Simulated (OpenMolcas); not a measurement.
**C7H3F5 (2,3,4,5,6-pentafluorotoluene): a chain of runs**

We compute a single-point energy (HF/ANO-XS-MB), then the energy (CASSCF(2,2)/ANO-XS-VDZ), then a single-point energy (CASPT2(2,2)/ANO-XS-VDZ) of C7H3F5 (2,3,4,5,6-pentafluorotoluene). 

Program for the calculation: OpenMolcas 26.06.

**1. The structure to begin with**

C7H3F5 has 15 atoms, charge 0, and is taken as a singlet. SMILES: `Cc1c(F)c(F)c(F)c(F)c1F`. The shape is that of a GFN2-xTB optimisation.

Bond lengths: C1–C2 1.494 Å, C2–C3 1.392 Å, C3–F4 1.338 Å, C3–C5 1.391 Å, C5–F6 1.334 Å, C5–C7 1.391 Å, C7–F8 1.333 Å, C7–C9 1.391 Å, C9–F10 1.334 Å, C2–C11 1.392 Å, C9–C11 1.391 Å, C11–F12 1.338 Å, C1–H13 1.090 Å, C1–H14 1.087 Å, C1–H15 1.087 Å. Some angles: C1–C2–C3 121.5°, C1–C2–C11 121.5°, C3–C2–C11 117.0°, C2–C3–F4 119.0°, C2–C3–C5 122.1°, F4–C3–C5 118.8°, C3–C5–F6 120.4°, C3–C5–C7 119.6°, F6–C5–C7 120.0°, C5–C7–F8 120.2°.

**2. The energy at HF/ANO-XS-MB (DKH2) (run 1)**

File step1.input:

```
* C7H3F5 Hartree-Fock

&GATEWAY
  Coord
  15
  bohr
  C     -2.19812943    -3.37433276    -1.32885541
  C     -0.72769574    -1.12661692    -0.45746490
  C     -1.63948859     1.31918001    -0.77663964
  F     -3.87208662     1.65834806    -1.91523743
  C     -0.30143021     3.42732068     0.04251884
  F     -1.23538956     5.74389814    -0.30023969
  C      2.02542736     3.10967662     1.22518504
  F      3.32790219     5.11426030     2.02075973
  C      2.98370748     0.68538477     1.57023013
  F      5.21488821     0.36074872     2.69951156
  C      1.60288460    -1.38766369     0.73249564
  F      2.55232080    -3.70628205     1.07570770
  H     -3.43537092    -4.02817800     0.18254754
  H     -0.93065232    -4.91145489    -1.82619353
  H     -3.36690614    -2.88425119    -2.94432558
  Basis=ANO-XS-MB
  Group=NoSym

&SEWARD
  Relativistic=R02E00

&SCF
  PrOrbitals=0
```

On the command line:

```bash
export MOLCAS_MEM=1860
pymolcas step1.input > step1.log
```

Output:

```text
--- Start Module: gateway ---
[...]
--- Stop Module: gateway /rc=_RC_ALL_IS_WELL_ ---
--- Start Module: seward ---
[...]
      Basis functions           63
--- Stop Module: seward /rc=_RC_ALL_IS_WELL_ ---
[...]
--- Start Module: scf ---
[...]
       Convergence after  11 Iterations
[...]
::    Total SCF energy                               -763.3500859639
[...]
      Total spin, S                                     0.0000000000
[...]
      Total electronic charge=   90.000000
      Total            charge=   -0.000000
[...]
      Dipole Moment (debye):
      Origin of the operator (angstrom)=    0.3690    0.5645    0.2195
                   X= -1.5841E+00               Y= -2.4065E+00               Z= -9.1071E-01           Total=  3.0216E+00
      Quadrupole Moment (debye*angstrom):
[...]
--- Stop Module: scf /rc=_RC_ALL_IS_WELL_ ---
[...]
```

Run time: 3.3 s. Hardware: 1 thread of Arm Neoverse V2, shared host; peak memory 0.4 GiB.

**3. The energy at CASSCF(2,2)/ANO-XS-VDZ (DKH2, RICD fitting) (run 2)**

File step2.input:

```
* C7H3F5 CASSCF
>>> EXPORT MOLCAS_PRINT=2

&GATEWAY
  Coord
  15
  bohr
  C     -2.19812943    -3.37433276    -1.32885541
  C     -0.72769574    -1.12661692    -0.45746490
  C     -1.63948859     1.31918001    -0.77663964
  F     -3.87208662     1.65834806    -1.91523743
  C     -0.30143021     3.42732068     0.04251884
  F     -1.23538956     5.74389814    -0.30023969
  C      2.02542736     3.10967662     1.22518504
  F      3.32790219     5.11426030     2.02075973
  C      2.98370748     0.68538477     1.57023013
  F      5.21488821     0.36074872     2.69951156
  C      1.60288460    -1.38766369     0.73249564
  F      2.55232080    -3.70628205     1.07570770
  H     -3.43537092    -4.02817800     0.18254754
  H     -0.93065232    -4.91145489    -1.82619353
  H     -3.36690614    -2.88425119    -2.94432558
  Basis = ANO-XS-MB
  Group = NoSym

&SEWARD
  Relativistic = R02E00

&RASSCF
  FileOrb = $CurrDir/step1.ScfOrb
  Spin = 1
  Nactel = 2 0 0
  Inactive = 44
  Ras2 = 2
  OrbListing = Nothing
>>> COPY $Project.RunFile RUNFIL1
>>> COPY $Project.RasOrb INPORB

&GATEWAY
  Coord
  15
  bohr
  C     -2.19812943    -3.37433276    -1.32885541
  C     -0.72769574    -1.12661692    -0.45746490
  C     -1.63948859     1.31918001    -0.77663964
  F     -3.87208662     1.65834806    -1.91523743
  C     -0.30143021     3.42732068     0.04251884
  F     -1.23538956     5.74389814    -0.30023969
  C      2.02542736     3.10967662     1.22518504
  F      3.32790219     5.11426030     2.02075973
  C      2.98370748     0.68538477     1.57023013
  F      5.21488821     0.36074872     2.69951156
  C      1.60288460    -1.38766369     0.73249564
  F      2.55232080    -3.70628205     1.07570770
  H     -3.43537092    -4.02817800     0.18254754
  H     -0.93065232    -4.91145489    -1.82619353
  H     -3.36690614    -2.88425119    -2.94432558
  Basis = ANO-XS-VDZ
  Group = NoSym
  RICD

&SEWARD
  Relativistic = R02E00
>>> COPY $Project.RunFile RUNFIL2

&EXPBAS

&RASSCF
  FileOrb = $Project.ExpOrb
  Spin = 1
  Nactel = 2 0 0
  Inactive = 44
  Ras2 = 2
  OrbListing = Nothing
  OrbAppear = Compact
```

On the command line:

```bash
export MOLCAS_MEM=1860
pymolcas step2.input > step2.log
```

Output:

```text
--- Start Module: gateway ---
[...]
      Basis functions           63
[...]
      Number of active orbitals                  2
[...]
      Spin quantum number                      0.0
[...]
      Active orbitals                            2
[...]
      Number of CSFs                             3
[...]
      Number of root(s) required                 1
[...]
      Convergence after 46 iterations
[...]
      printout of CI-coefficients larger than  0.05 for root  1
      energy=    -763.363660
      conf/sym  11     Coeff  Weight
             1  20   0.98810 0.97635
             3  02  -0.15379 0.02365
      Natural orbitals and occupation numbers for root  1
      sym 1:   1.952697   0.047303
      ************************************************************************************************************************
      *                                                    Final results                                                     *
[...]
::    RASSCF root number  1 Total energy:   -763.36365986
[...]
      Basis functions          114
[...]
      Convergence after 13 iterations
[...]
      Natural orbitals and occupation numbers for root  1
      sym 1:   1.954839   0.045161
      ************************************************************************************************************************
      *                                                    Final results                                                     *
[...]
::    RASSCF root number  1 Total energy:   -764.26684598
[...]
      Total electronic charge=   90.000000
      Total            charge=   -0.000000
[...]
      Dipole Moment (debye):
      Origin of the operator (angstrom)=    0.3690    0.5645    0.2195
                   X= -1.5296E+00               Y= -2.2976E+00               Z= -9.0095E-01           Total=  2.9035E+00
      Quadrupole Moment (debye*angstrom):
[...]
```

It took 13 s on 1 thread of Arm Neoverse V2, shared host; peak memory 0.4 GiB.

**4. The energy at CASPT2(2,2)/ANO-XS-VDZ (DKH2, RICD fitting, ipea shift 0.25 Eh, pt2 variant SS) (run 3)**

File step3.inp:

```
* C7H3F5 CASPT2
>>> EXPORT MOLCAS_PRINT=2

&GATEWAY
  COORD
  15
  bohr
  C     -2.19812943    -3.37433276    -1.32885541
  C     -0.72769574    -1.12661692    -0.45746490
  C     -1.63948859     1.31918001    -0.77663964
  F     -3.87208662     1.65834806    -1.91523743
  C     -0.30143021     3.42732068     0.04251884
  F     -1.23538956     5.74389814    -0.30023969
  C      2.02542736     3.10967662     1.22518504
  F      3.32790219     5.11426030     2.02075973
  C      2.98370748     0.68538477     1.57023013
  F      5.21488821     0.36074872     2.69951156
  C      1.60288460    -1.38766369     0.73249564
  F      2.55232080    -3.70628205     1.07570770
  H     -3.43537092    -4.02817800     0.18254754
  H     -0.93065232    -4.91145489    -1.82619353
  H     -3.36690614    -2.88425119    -2.94432558
  BASIS=ANO-XS-VDZ
  GROUP=NoSym
  RICD

&SEWARD
  RELATIVISTIC=R02E00

&RASSCF
  FILEORB=$CurrDir/step2.RasOrb
  SPIN=1
  NACTEL=2 0 0
  INACTIVE=44
  RAS2=2
  ORBLISTING=Nothing
  ORBAPPEAR=Compact

&CASPT2
  IMAGINARY=0.2
```

On the command line:

```bash
export MOLCAS_MEM=1860
pymolcas step3.inp > step3.log
```

Output:

```text
--- Start Module: gateway ---
[...]
--- Stop Module: gateway /rc=_RC_ALL_IS_WELL_ ---
[...]
      Basis functions          114
[...]
--- Start Module: rasscf ---
[...]
      Number of active orbitals                  2
[...]
      Spin quantum number                      0.0
[...]
      Active orbitals                            2
[...]
      Number of CSFs                             3
[...]
      Number of root(s) required                 1
[...]
      Convergence after  4 iterations
[...]
      printout of CI-coefficients larger than  0.05 for root  1
      energy=    -764.266846
      conf/sym  11     Coeff  Weight
             1  20   0.98865 0.97742
             3  02  -0.15027 0.02258
      Natural orbitals and occupation numbers for root  1
      sym 1:   1.954838   0.045162
      ************************************************************************************************************************
      *                                                    Final results                                                     *
[...]
::    RASSCF root number  1 Total energy:   -764.26684599
[...]
      Total electronic charge=   90.000000
      Total            charge=   -0.000000
[...]
      Dipole Moment (debye):
      Origin of the operator (angstrom)=    0.3690    0.5645    0.2195
                   X= -1.5297E+00               Y= -2.2977E+00               Z= -9.0102E-01           Total=  2.9037E+00
      Quadrupole Moment (debye*angstrom):
[...]
--- Stop Module: rasscf /rc=_RC_ALL_IS_WELL_ ---
[...]
--- Start Module: caspt2 ---
[...]
      E2 (Variational):          -1.1282925717
      Total energy:            -765.3951385648
[...]
      Reference weight:           0.73026
[...]
::    CASPT2 Root  1     Total energy:   -765.39513856
[...]
--- Stop Module: caspt2 /rc=_RC_ALL_IS_WELL_ ---
[...]
```

It took 7.5 s on 1 thread of Arm Neoverse V2, shared host; peak memory 0.084 GiB.

**5. Outcome**

| quantity | value |
| --- | --- |
| run 1, HF/ANO-XS-MB: total energy | -763.35009 Eh |
| run 1, HF/ANO-XS-MB: dipole moment | 3.02 D |
| run 1, HF/ANO-XS-MB: HOMO energy | -13.65 eV |
| run 1, HF/ANO-XS-MB: LUMO energy | -0.82 eV |
| run 1, HF/ANO-XS-MB: HOMO–LUMO gap | 12.83 eV |
| run 2, CASSCF(2,2)/ANO-XS-VDZ: total energy | -764.26685 Eh |
| run 2, CASSCF(2,2)/ANO-XS-VDZ: dipole moment (CASSCF density) | 2.90 D |
| run 3, CASPT2(2,2)/ANO-XS-VDZ: total energy | -765.39514 Eh |
| run 3, CASPT2(2,2)/ANO-XS-VDZ: dipole moment (CASSCF density) | 2.90 D |

Mulliken charges (run 2, CASSCF(2,2)/ANO-XS-VDZ) run from -0.49 on C1 to +0.36 on C3.
